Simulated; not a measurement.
**Al3FeSi2: from a guess to a relaxed structure**

Where does this trial cell of Al3FeSi2 go when cell and atoms are let free?

Method: DFT PBE, scalar-relativistic, plane waves, PAW.

### 1 The system as given

The structure is hexagonal, space group P-6m2 (No. 187). Conventional cell: a = 3.567 Å, b = 3.567 Å, c = 7.664 Å, α = 90.00°, β = 90.00°, γ = 120.00°. Al (site symmetry 3m) has 4 Si at 1.85 to 2.77 Å and 1 Al at 1.98 Å and 3 Fe at 2.77 Å in its first shell of neighbours. Around Al (site symmetry -6m2) lie 2 Al at 1.98 Å. Fe (site symmetry -6m2) is surrounded by 6 Si at 2.06 Å. Around Si (site symmetry -6m2) lie 2 Al at 1.85 Å and 3 Fe at 2.06 Å and 3 Si at 2.06 Å. Around Si (site symmetry -6m2) lie 3 Si at 2.06 Å and 3 Fe at 2.06 Å and 6 Al at 2.77 Å.

As a file:

```cif
data_structure
_symmetry_space_group_name_H-M 'P-6m2'
_symmetry_Int_Tables_number 187
_cell_length_a 3.5665
_cell_length_b 3.5665
_cell_length_c 7.6637
_cell_angle_alpha 90.000
_cell_angle_beta 90.000
_cell_angle_gamma 120.000
_cell_volume 84.42
loop_
_atom_site_label
_atom_site_type_symbol
_atom_site_symmetry_multiplicity
_atom_site_Wyckoff_symbol
_atom_site_fract_x
_atom_site_fract_y
_atom_site_fract_z
_atom_site_occupancy
Al1 Al 2 h 0.33333 0.66667 0.75886 1
Al2 Al 1 d 0.33333 0.66667 0.50000 1
Fe1 Fe 1 a 0.00000 0.00000 0.00000 1
Si1 Si 1 c 0.33333 0.66667 0.00000 1
Si2 Si 1 e 0.66667 0.33333 0.00000 1
```

The cell is invented: random cell by space group and Wyckoff sites (P-6m2, No. 187). The dimensions are guesses.

### 2 The guess as it stands, on a coarse mesh

File input.yaml:

```yaml
crystal:
  lattice:
    - [3.56652421, 0.0, 0.0]
    - [-1.78326211, 3.08870057, 0.0]
    - [0.0, 0.0, 7.66372654]
  atoms:
    - { symbol: Al, position: [0.66666667, 0.33333333, 0.75885681] }
    - { symbol: Al, position: [0.66666667, 0.33333333, 0.24114319] }
    - { symbol: Al, position: [0.66666667, 0.33333333, 0.5] }
    - { symbol: Fe, position: [0.33333333, 0.66666667, 0.0], spin: 4.0 }
    - { symbol: Si, position: [0.66666667, 0.33333333, 0.0] }
    - { symbol: Si, position: [0.0, 0.0, 0.0] }
basis:
  ecutwfc: 420
kpoints:
  mp_grid: { grid: [6, 6, 2] }
hamiltonian:
  xc: pbe
scf:
  occupations: { method: gaussian, width: 0.1 }
  lower_state_search: "off"
output:
  forces: true
  stress: true
  eigenvalues: true
  populations: true
magnetization:
  spin_polarized: true
```

On the command line:

```
> dft run input.yaml --threads 1 --pin off --max-ram 2560MiB --backend cpu --events-out ev --progress --plain --runs-dir out
```

What it wrote (excerpt; [...] marks lines left out):

```text
[...]
SCF converged after 17 iterations
Magnetization: -0.0000 μB (16.5000 up, 16.5000 down)
Absolute magnetization: 0.0000 μB (∫|ρ↑−ρ↓|, with the PAW one-centre terms)
Spin contamination: 0.0000 ħ² per cell (⟨S²⟩ above its minimum at these occupations)
Per-site moments (μB) at R_I (Å): [(-1.1004958676869446e-7, 0.7623228793715957), (-1.1004958637917954e-7, 0.7623228793715958), (-6.94716512009726e-7, 0.8183207195034041), (9.931703042359687e-7, 0.849392656622431), (-9.537662430721559e-8, 0.7623228793715957), (-1.1887609302643508e-7, [...]
Free energy (F): -7348.941470 eV
[...]
E sigma→0 (E₀):  -7348.935644 eV
Entropy (-TS):   -0.011652 eV (-1.942 meV/atom)
[...]
  atom   4  Fe    -0.00000000    -0.00000000     0.00000000
  atom   5  Si    -0.00000000     0.00000000     0.00000000
  atom   6  Si     0.00000000    -0.00000000     0.00000000
[...]
--- Stress (GPa, compression-positive) ---
       56.426806      -0.000000       0.000000
       -0.000000      56.426806       0.000000
        0.000000       0.000000     152.166037
  P = ⅓ Tr σ = 88.3399 GPa (883.399 kbar)
--- Band table (eV; the first three rows and the last of 28) ---
[... band rows left out ...]
[...]
--- Löwdin populations: 6 sites ---
  site symbol       q [e]    m [muB]
     0     Al      2.7895    -0.0000
     1     Al      2.7895    -0.0000
     2     Al      3.0948    -0.0000
     3     Fe     15.9183     0.0000
     4     Si      4.1703    -0.0000
     5     Si      3.6243    -0.0000
  spilling = 0.018583 (of n_electrons = 33.000000)
```

Wall time 12 s (1 thread of Arm Neoverse V2, shared host); peak memory 0.33 GiB.

Per atom:

| atom | Löwdin electrons |
| --- | --- |
| Al1 | 2.79 |
| Al2 | 2.79 |
| Al3 | 3.09 |
| Fe4 | 15.92 |
| Si5 | 4.17 |
| Si6 | 3.62 |

The Löwdin counts miss 0.61 of the 33 electrons, which the atomic orbitals do not span, so they are no charges.

Read-out: pressure 88.3 GPa, largest force 4.28 eV/Å, gap on this mesh none (metal). A guess like this is first relaxed loosely on the coarse mesh.

[end of part 1 of 4]
